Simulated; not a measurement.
# Al3BAs4: further runs on a relaxed guess

Aim: for this structure of Al3BAs4, compute bands, density of states and charges.

Computed with an electronic-structure code (DFT PBE, scalar-relativistic, plane waves, PAW, unless a step's input says otherwise).

1 further run of the same task is left out (set aside as unsound or not needed).

## Step 1: The system as given

The structure is cubic, space group P-43m (No. 215). The conventional cell has a = 5.509 Å, b = 5.509 Å, c = 5.509 Å, α = 90.00°, β = 90.00°, γ = 90.00°. Al (site symmetry -42m) is surrounded by 4 As at 2.46 Å. B (site symmetry -43m) is surrounded by 4 As at 2.17 Å. As (site symmetry 3m) has 1 B at 2.17 Å and 3 Al at 2.46 Å as nearest neighbours.

As a file:

```cif
data_structure
_symmetry_space_group_name_H-M 'P 1'
_symmetry_Int_Tables_number 1
_cell_length_a 5.5094
_cell_length_b 5.5094
_cell_length_c 5.5094
_cell_angle_alpha 90.000
_cell_angle_beta 90.000
_cell_angle_gamma 90.000
_cell_volume 167.23
loop_
_atom_site_label
_atom_site_type_symbol
_atom_site_fract_x
_atom_site_fract_y
_atom_site_fract_z
_atom_site_occupancy
Al1 Al 0.50000 0.00000 0.50000 1
Al2 Al 0.50000 0.50000 0.00000 1
Al3 Al 0.00000 0.50000 0.50000 1
B1 B 0.00000 0.00000 0.00000 1
As1 As 0.22774 0.77226 0.77226 1
As2 As 0.22774 0.22774 0.22774 1
As3 As 0.77226 0.77226 0.22774 1
As4 As 0.77226 0.22774 0.77226 1
```

The cell was relaxed beforehand at this level, from a generated guess; it needn't be the stable form of this composition. At a tolerance of 0.02 Å it has space group P-43m (No. 215); it has 20.90 Å³/atom, an uncorrected energy of -0.24 eV/atom over the elements.

## Step 2: Bands, states and charges

Contents of input.yaml:

```yaml
crystal:
  lattice:
    - [5.5093930479, 0.0, 0.0]
    - [0.0, 5.5093930479, 0.0]
    - [0.0, 0.0, 5.5093930479]
  atoms:
    - { symbol: Al, position: [0.5, 0.0, 0.5] }
    - { symbol: Al, position: [0.5, 0.5, 0.0] }
    - { symbol: Al, position: [0.0, 0.5, 0.5] }
    - { symbol: B, position: [0.0, 0.0, 0.0] }
    - { symbol: As, position: [0.227736148, 0.772263852, 0.772263852] }
    - { symbol: As, position: [0.227736148, 0.227736148, 0.227736148] }
    - { symbol: As, position: [0.772263852, 0.772263852, 0.227736148] }
    - { symbol: As, position: [0.772263852, 0.227736148, 0.772263852] }
basis:
  ecutwfc: 420
kpoints:
  mp_grid: { grid: [8, 8, 8] }
  band_path:
    path:
      - [[0.0, 0.0, 0.0], [0.0, 0.5, 0.0], [0.5, 0.5, 0.0], [0.0, 0.0, 0.0], [0.5, 0.5, 0.5], [0.0, 0.5, 0.0]]
      - [[0.5, 0.5, 0.5], [0.5, 0.5, 0.0]]
    npoints: 14
hamiltonian:
  xc: pbe
scf:
  occupations: { method: gaussian, width: 0.02 }
  n_extra_bands: 20
output:
  forces: true
  stress: true
  eigenvalues: true
  populations: true
  dos: { projected: true, de: 0.02, nscf_kmesh: { grid: [12, 12, 12] } }
  bader: true
```

Started as:

```
$ dft run input.yaml --threads 1 --pin off --max-ram 2560MiB --backend cpu --events-out ev --progress --plain --runs-dir out
```

The program printed:

```text
Warning: RAYON_NUM_THREADS=1 ignored (pool sized by the plan → 1); use --threads N
scf.n_extra_bands = 20 over 36 filled bands (N_el = 72.0): the run solves 56 bands
Engine: dft, aarch64-unknown-linux-gnu
Pseudopotentials: kind: paw
Pseudopotential: Al, paw, valence charge 3, recommended cutoff 420 eV (normal), Al.paw
Pseudopotential: B, paw, valence charge 3, recommended cutoff 420 eV (normal), B.paw
Pseudopotential: As, paw, valence charge 15, recommended cutoff 420 eV (normal), As.paw
Functional definition: PBE
  parameter kappa = 0.804
  parameter beta = 0.06672455060314922
  exchange = pbe_x(kappa = kappa, mu = beta*pi^2/3)
  correlation = pbe_c(beta = beta)
Crystal: 8 atoms, lattice volume = 167.229 Å³
Basis set: ecut = 420 eV, 3239 PW (Γ), exchange–correlation on 80×80×80 points (8 copies of the dense FFT grid, shifted against one another)
Bands: 56, of which v1, the nominal top of the filled ones, is band 36 counted from 1 (35 counted from 0)
Symmetry: 24 space group operations
Space group: P-43m (ITA 215), of the structure as read, at distance tolerance 5.5e-5 Å
k-points: 35 of 512 (time reversal used)
Non-local potential: Al, projectors of the file, l = 0: 2, l = 1: 2, l = 2: 1
Non-local potential: B, projectors of the file, l = 0: 2, l = 1: 2, l = 2: 1
Non-local potential: As, projectors of the file, l = 0: 2, l = 1: 2, l = 2: 3, l = 3: 1
PAW form: soft (Blöchl's): semilocal exchange-correlation on the pseudo side does not see the compensation charge
PAW one-centre angular grid: Al, 110 points (default); XC on 64 Gauss nodes
PAW one-centre angular grid: B, 110 points (default); XC on 64 Gauss nodes
PAW one-centre angular grid: As, 590 points (default); XC on 64 Gauss nodes
Initial density: superposition of atomic densities (neutral atoms: chi_scale 0, normalization atom), corrected by the library's trained network
Initial wavefunctions: pseudopotential atomic-orbital guess
Functional: x = pbe(κ = 0.804, μ = 0.2195149727645171), c = pbe(β = 0.06672455060314922)
SCF iter   1: F=—  HF=-21194.888536 eV  |F-HF|=—  |Δ(HF+E_count)|=         —  Δρ=2.21e-3  dr2=2.56e-2  ethr=1.77e-3  ⟨swp⟩=6.1  Hψ=8453  notcnv=0  defer=158
preconditioner: auto → Resta (q_TF=auto, 2.371 Å⁻¹)  ε∞=3.2  [insulator: Δε(μ)=0.542 eV  Ē_g=10.926 eV  σ=0.020 eV  W_gap=1.00  n_scr=32 (ndim 8)  ℏωp=16.2 eV  f_vac=0.006  D(μ)=0.00/eV (n_scr^D=0)  ε∞_Penn≈3.2]
SCF iter   2: F=—  HF=-21194.882804 eV  |F-HF|=—  |Δ(HF+E_count)|=   5.73e-3  Δρ=6.84e-4  dr2=9.96e-4  ethr=3.55e-5  ⟨swp⟩=2.3  Hψ=2512  notcnv=0  defer=481
SCF iter   3: F=—  HF=-21194.882869 eV  |F-HF|=—  |Δ(HF+E_count)|=   6.44e-5  Δρ=3.03e-4  dr2=1.25e-4  ethr=1.38e-6  ⟨swp⟩=2.0  Hψ=1897  notcnv=0  defer=481
SCF iter   4: F=—  HF=-21194.882941 eV  |F-HF|=—  |Δ(HF+E_count)|=   7.21e-5  Δρ=9.41e-5  dr2=1.33e-5  ethr=1.74e-7  ⟨swp⟩=2.0  Hψ=2738  notcnv=0  defer=481
SCF iter   5: F=—  HF=-21194.883028 eV  |F-HF|=—  |Δ(HF+E_count)|=   8.73e-5  Δρ=3.21e-5  dr2=1.73e-6  ethr=1.85e-8  ⟨swp⟩=2.0  Hψ=2739  notcnv=0  defer=481
SCF iter   6: F=—  HF=-21194.883030 eV  |F-HF|=—  |Δ(HF+E_count)|=   2.16e-6  Δρ=6.96e-6  dr2=1.12e-7  ethr=2.40e-9  ⟨swp⟩=2.0  Hψ=2029  notcnv=0  defer=481
SCF iter   7: F=-21194.883030 eV  HF=-21194.883030 eV  |F-HF|=1.21e-8  |Δ(HF+E_count)|=   1.84e-7  Δρ=1.81e-6  dr2=6.38e-9  ethr=1.39e-10  ⟨swp⟩=11.9  Hψ=9860  notcnv=0
SCF 1 converged in 7 iterations: F = -21194.883030 eV  dr2 = 6.38e-9
NSCF: frozen V_eff on 86 k-points
NSCF: frozen V_eff on 84 k-points
SCF converged after 7 iterations
Free energy (F): -21194.883030 eV
Harris-Foulkes:  -21194.883030 eV  (|F-HF|=1.21e-8)
Internal energy: -21194.883030 eV  (E = F + TS)
E sigma→0 (E₀):  -21194.883030 eV
Fermi energy:    7.338880 eV
--- Per-component energies (eV) ---
  E_band       = -1046.289757
  E_kinetic    = 525.659729
  E_local      = -8345.570583  (includes V_loc(G=0)·N_el)
  E_nonlocal   = -2637.612886
  E_hartree    = 4470.385396
  E_xc         = -466.107099
  E_vxc        = -439.505050  (∫ρ·V_xc dr)
  E_paw        = -8824.215021  (= ΣΔE_a)
  E_vpaw       = 909.966755  (= ΣTr[D̂ρ^β])
  E_aug_tail   = 0.000020  (compensation charges beyond the density's cutoff)
  E_ewald      = -5917.422587
  E_smearing   = -0.000000  (= −TS)
  E_closure    = 0.000000  (closes the sum)
  Σ components = -21194.883030   (vs F -21194.883030, Δ=0.00e0)
--- Forces (eV/Å), atoms counted from 1 ---
  atom   1  Al    -0.00000000     0.00000000     0.00000000
  atom   2  Al    -0.00000000     0.00000000     0.00000000
  atom   3  Al    -0.00000000     0.00000000     0.00000000
  atom   4  B     -0.00000000    -0.00000000     0.00000000
  atom   5  As    -0.00178086     0.00178086     0.00178086
  atom   6  As    -0.00178086    -0.00178086    -0.00178086
  atom   7  As     0.00178086     0.00178086    -0.00178086
  atom   8  As     0.00178086    -0.00178086     0.00178086
  max |Σ_I F_I| component: 2.37e-16 eV/Å
--- Stress (GPa, compression-positive) ---
       -0.002602      -0.000000       0.000000
       -0.000000      -0.002602      -0.000000
        0.000000       0.000000      -0.002602
  P = ⅓ Tr σ = -0.0026 GPa (-0.026 kbar)
--- Band table (eV; the first three rows and the last of 35) ---
  k-point 0: bands = ["-27.7563", "-27.7518", "-27.7518", "-27.7518", "-27.7406", "-27.7406", "-27.7396", "-27.7396", "-27.7396", "-27.7368", "-27.7368", "-27.7368", "-27.7114", "-27.7114", "-27.7112", "-27.7112", "-27.7112", "-27.7091", "-27.7091", "-27.7091", "-5.5608", "-3.1391", "-3.1391", "-3.1391", "-0.1359", "1.4956", "1.4956", "3.9862", "3.9862", "3.9862", "4.7981", "4.7981", "4.7981", "7.0681", "7.0681", "7.0681", "8.1792", "8.3638", "8.3638", "8.3638", "9.0605", "9.0605", "9.7622", "10.8720", "10.8720", "10.8720", "15.3039", "16.0408", "16.0408", "16.0408", "16.2924", "16.2924", "17.6965", "17.6965", "17.6965", "18.5836"]
  k-point 1: bands = ["-27.7563", "-27.7518", "-27.7517", "-27.7517", "-27.7406", "-27.7405", "-27.7396", "-27.7396", "-27.7396", "-27.7369", "-27.7368", "-27.7368", "-27.7115", "-27.7113", "-27.7111", "-27.7111", "-27.7111", "-27.7092", "-27.7092", "-27.7092", "-5.5081", "-3.2964", "-3.1327", "-3.1327", "-0.0253", "1.5491", "1.6457", "3.8564", "3.9212", "3.9212", "4.5897", "4.7901", "4.7901", "6.5359", "6.9381", "6.9381", "8.2799", "8.6179", "8.6179", "8.6833", "9.2028", "9.4107", "10.1900", "10.7079", "11.1256", "11.1256", "15.3958", "15.5764", "15.7292", "15.7292", "16.0324", "16.3163", "17.1367", "17.1367", "17.4381", "18.3674"]
  k-point 2: bands = ["-27.7560", "-27.7521", "-27.7517", "-27.7517", "-27.7405", "-27.7403", "-27.7397", "-27.7396", "-27.7396", "-27.7371", "-27.7369", "-27.7369", "-27.7115", "-27.7111", "-27.7110", "-27.7110", "-27.7110", "-27.7095", "-27.7093", "-27.7093", "-5.3559", "-3.6661", "-3.1173", "-3.1173", "0.1993", "1.6983", "2.0858", "3.5653", "3.7446", "3.7446", "4.1299", "4.8576", "4.8576", "5.6113", "6.5817", "6.5817", "8.3828", "9.2731", "9.3499", "9.3499", "9.7376", "10.3025", "10.3439", "11.0592", "11.7461", "11.7461", "14.4445", "14.8507", "14.8507", "15.0510", "15.9213", "16.0495", "16.0495", "16.2015", "16.8644", "17.6624"]
  k-point 34: bands = ["-27.7551", "-27.7521", "-27.7521", "-27.7521", "-27.7402", "-27.7402", "-27.7398", "-27.7398", "-27.7398", "-27.7369", "-27.7369", "-27.7369", "-27.7112", "-27.7112", "-27.7112", "-27.7105", "-27.7105", "-27.7105", "-27.7093", "-27.7093", "-4.3261", "-3.7091", "-3.7091", "-3.7091", "0.4103", "1.0151", "1.0151", "1.0151", "5.3191", "5.3191", "5.3191", "6.2721", "6.2721", "6.2721", "6.4540", "6.4540", "7.6089", "9.2484", "9.2484", "9.2484", "11.1128", "11.1128", "11.1128", "11.6457", "11.6457", "11.9053", "11.9053", "11.9053", "14.7880", "14.7880", "14.7880", "15.5171", "17.0766", "17.5162", "17.5162", "17.5162"]
--- Löwdin populations: 8 sites ---
  site symbol       q [e]
     0     Al      2.6641
     1     Al      2.6641
     2     Al      2.6641
     3      B      3.3447
     4     As     15.1163
     5     As     15.1163
     6     As     15.1163
     7     As     15.1163
  spilling = 0.002750 (of n_electrons = 72.000000)
--- Bader charges: 8 sites ---
  site symbol  charge [e]  shift [e]
     0     Al      1.9502     0.0010
     1     Al      1.9502     0.0010
     2     Al      1.9502     0.0010
     3      B      0.2144     0.0087
     4     As     -1.5162     0.0029
     5     As     -1.5162     0.0029
     6     As     -1.5162     0.0029
     7     As     -1.5162     0.0029
  estimated error of the sums over rays = 4.2e-4 e
```

It took 3.5 min on 1 thread of Arm Neoverse V2, shared host; peak memory 0.72 GiB.

By site:

| atom | Löwdin electrons | Bader charge (e) | Bader volume (Å³) |
| --- | --- | --- | --- |
| Al1 | 2.66 | +1.95 | 8.3 |
| Al2 | 2.66 | +1.95 | 8.3 |
| Al3 | 2.66 | +1.95 | 8.3 |
| B4 | 3.34 | +0.21 | 10.5 |
| As5 | 15.12 | -1.52 | 33.0 |
| As6 | 15.12 | -1.52 | 33.0 |
| As7 | 15.12 | -1.52 | 33.0 |
| As8 | 15.12 | -1.52 | 33.0 |

The Löwdin counts miss 0.20 of the 72 electrons, which the atomic orbitals do not span, so they are no charges.

bands.tsv at the labelled points (eV, zero at the valence-band top; the bands nearest the gap):

```tsv
point	band 33	band 34	band 35	band 36	band 37	band 38	band 39	band 40
Γ	-2.27	0.00	0.00	0.00	1.11	1.30	1.30	1.30
X	-1.91	-1.91	-1.11	-1.11	1.79	2.18	3.41	3.81
M	-1.47	-1.47	-1.03	-0.54	2.32	2.34	3.65	3.65
Γ	-2.27	0.00	0.00	0.00	1.11	1.30	1.30	1.30
R	-0.80	-0.80	-0.61	-0.61	0.54	2.18	2.18	2.18
X	-1.91	-1.91	-1.11	-1.11	1.79	2.18	3.41	3.81
R	-0.80	-0.80	-0.61	-0.61	0.54	2.18	2.18	2.18
M	-1.47	-1.47	-1.03	-0.54	2.32	2.34	3.65	3.65
```

Highest filled and lowest empty level along the path:

```
distance (1/Å)  highest filled (eV)  lowest empty (eV)
          0.00                 0.00               1.11
          0.16                -0.17               1.22
          0.33                -0.61               1.37
          0.49                -1.03               1.69
          0.65                -1.13               1.86
          0.81                -1.07               2.30
          0.98                -0.71               2.46
          1.14                -0.54               2.32
          1.37                -0.44               1.98
          1.60                -0.12               1.45
          1.83                -0.01               1.19
          2.09                -0.05               1.18
          2.37                -0.40               1.33
          2.65                -0.66               1.19
          2.93                -0.61               0.54
          3.16                -0.75               1.18
          3.40                -0.93               1.97
          3.63                -1.08               1.92
          3.78                -0.61               0.57
          3.94                -0.57               1.10
          4.11                -0.54               1.76
          4.27                -0.54               2.24
```

Counts of states by energy window (eV from the valence-band top), total and by projection:

| from | to | total | Al 3s | Al 3p | B 2p | As 4s | As 4p |
| --- | --- | --- | --- | --- | --- | --- | --- |
| -7 | -6 | 1.97 | 0.17 | 0.18 | 0.02 | 0.14 | 0.95 |
| -6 | -5 | 3.12 | 0.94 | 0.18 | 0.19 | 0.09 | 1.68 |
| -5 | -4 | 2.25 | 0.44 | 0.20 | 0.21 | 0.16 | 1.19 |
| -4 | -3 | 4.27 | 0.22 | 0.74 | 0.67 | 0.12 | 2.48 |
| -3 | -2 | 4.89 | 0.23 | 1.01 | 0.60 | 0.10 | 2.90 |
| -2 | -1 | 4.55 | 0.11 | 1.13 | 0.16 | 0.06 | 3.02 |
| -1 | 0 | 2.90 | 0.02 | 0.56 | 0.05 | 0.02 | 2.21 |
| 0 | 1 | 0.04 | 0.00 | 0.01 | 0.00 | 0.01 | 0.01 |
| 1 | 2 | 1.89 | 0.06 | 0.60 | 0.32 | 0.30 | 0.21 |
| 2 | 3 | 3.60 | 0.54 | 1.05 | 0.38 | 0.40 | 0.64 |
| 3 | 4 | 5.27 | 0.85 | 1.56 | 0.41 | 0.44 | 1.13 |
| 4 | 5 | 5.92 | 0.60 | 1.90 | 0.64 | 0.18 | 1.45 |
| 5 | 6 | 4.49 | 0.31 | 1.54 | 0.30 | 0.14 | 1.02 |

A further 48 or so states lie below the table's range.

## Step 3: Changing settings: chi_scale 0.3

input.yaml: that of step 2 with these lines changed.

```diff
@@ -18,7 +18,2 @@
   mp_grid: { grid: [8, 8, 8] }
-  band_path:
-    path:
-      - [[0.0, 0.0, 0.0], [0.0, 0.5, 0.0], [0.5, 0.5, 0.0], [0.0, 0.0, 0.0], [0.5, 0.5, 0.5], [0.0, 0.5, 0.0]]
-      - [[0.5, 0.5, 0.5], [0.5, 0.5, 0.0]]
-    npoints: 14
 hamiltonian:
@@ -27,9 +22,6 @@
   occupations: { method: gaussian, width: 0.02 }
-  n_extra_bands: 20
+  initial_density: { chi_scale: 0.3 }
 output:
   forces: true
+  eigenvalues: true
   stress: true
-  eigenvalues: true
-  populations: true
-  dos: { projected: true, de: 0.02, nscf_kmesh: { grid: [12, 12, 12] } }
-  bader: true
```

Started as:

```
$ dft run input.yaml --threads 1 --pin off --max-ram 2560MiB --backend cpu --events-out ev --progress --plain --runs-dir out
```

The program printed, cut to the lines that bear on the results:

```text
Warning: RAYON_NUM_THREADS=1 ignored (pool sized by the plan → 1); use --threads N
[...]
[... 5 set-up lines as earlier in the session ...]
[...]
Crystal: 8 atoms, lattice volume = 167.229 Å³
Basis set: ecut = 420 eV, 3239 PW (Γ), exchange–correlation on 80×80×80 points (8 copies of the dense FFT grid, shifted against one another)
Bands: 44, of which v1, the nominal top of the filled ones, is band 36 counted from 1 (35 counted from 0)
[... 2 set-up lines as earlier in the session ...]
k-points: 35 of 512 (time reversal used)
[...]
SCF iter   9: F=-21194.883030 eV  HF=-21194.883030 eV  |F-HF|=1.56e-8  |Δ(HF+E_count)|=   2.07e-7  Δρ=2.37e-6  dr2=1.33e-8  ethr=1.39e-10  ⟨swp⟩=9.6  Hψ=6168  notcnv=0
[...]
SCF converged after 9 iterations
Free energy (F): -21194.883030 eV
[...]
E sigma→0 (E₀):  -21194.883030 eV
Fermi energy:    7.338851 eV
[...]
--- Forces (eV/Å), atoms counted from 1 ---
  atom   1  Al    -0.00000000    -0.00000000     0.00000000
  atom   2  Al    -0.00000000    -0.00000000    -0.00000000
  atom   3  Al    -0.00000000     0.00000000    -0.00000000
  atom   4  B     -0.00000000     0.00000000    -0.00000000
  atom   5  As    -0.00181167     0.00181167     0.00181167
  atom   6  As    -0.00181167    -0.00181167    -0.00181167
  atom   7  As     0.00181167     0.00181167    -0.00181167
  atom   8  As     0.00181167    -0.00181167     0.00181167
[...]
--- Stress (GPa, compression-positive) ---
       -0.002555       0.000000       0.000000
        0.000000      -0.002555      -0.000000
       -0.000000      -0.000000      -0.002555
  P = ⅓ Tr σ = -0.0026 GPa (-0.026 kbar)
--- Band table (eV; the first three rows and the last of 35) ---
[...]
```

It took 22 s on 1 thread of Arm Neoverse V2, shared host; peak memory 0.45 GiB.

| run | ending | energy change | pressure (GPa) | gap (eV) | force (eV/Å) | cycles | time |
| --- | --- | --- | --- | --- | --- | --- | --- |
| step 2 | converged | 0 | 0.0 | 0.54 | 0.00 | 7 | 3.5 min |
| variant | converged | 0.0 meV/atom | 0.0 | 0.54 | 0.00 | 9 | 22 s |

Same state: the changed start leaves the energy within 0.5 meV/atom.

## Step 4: Outcome

| quantity | value |
| --- | --- |
| gap | 0.54 eV, indirect on the path |
| Bader charges | Al +1.95, B +0.21, As -1.52 e |

**Reading.** The gap is 0.54 eV, with the valence top at Γ and the conduction bottom at R on the path. Of the projected weight, the top eV of the valence band is As 4p (77 %), and the lowest eV of the conduction band Al 3p (35 %) and As 4s (19 %). By Bader's charges (2.0 e at most) the bonding is polar.
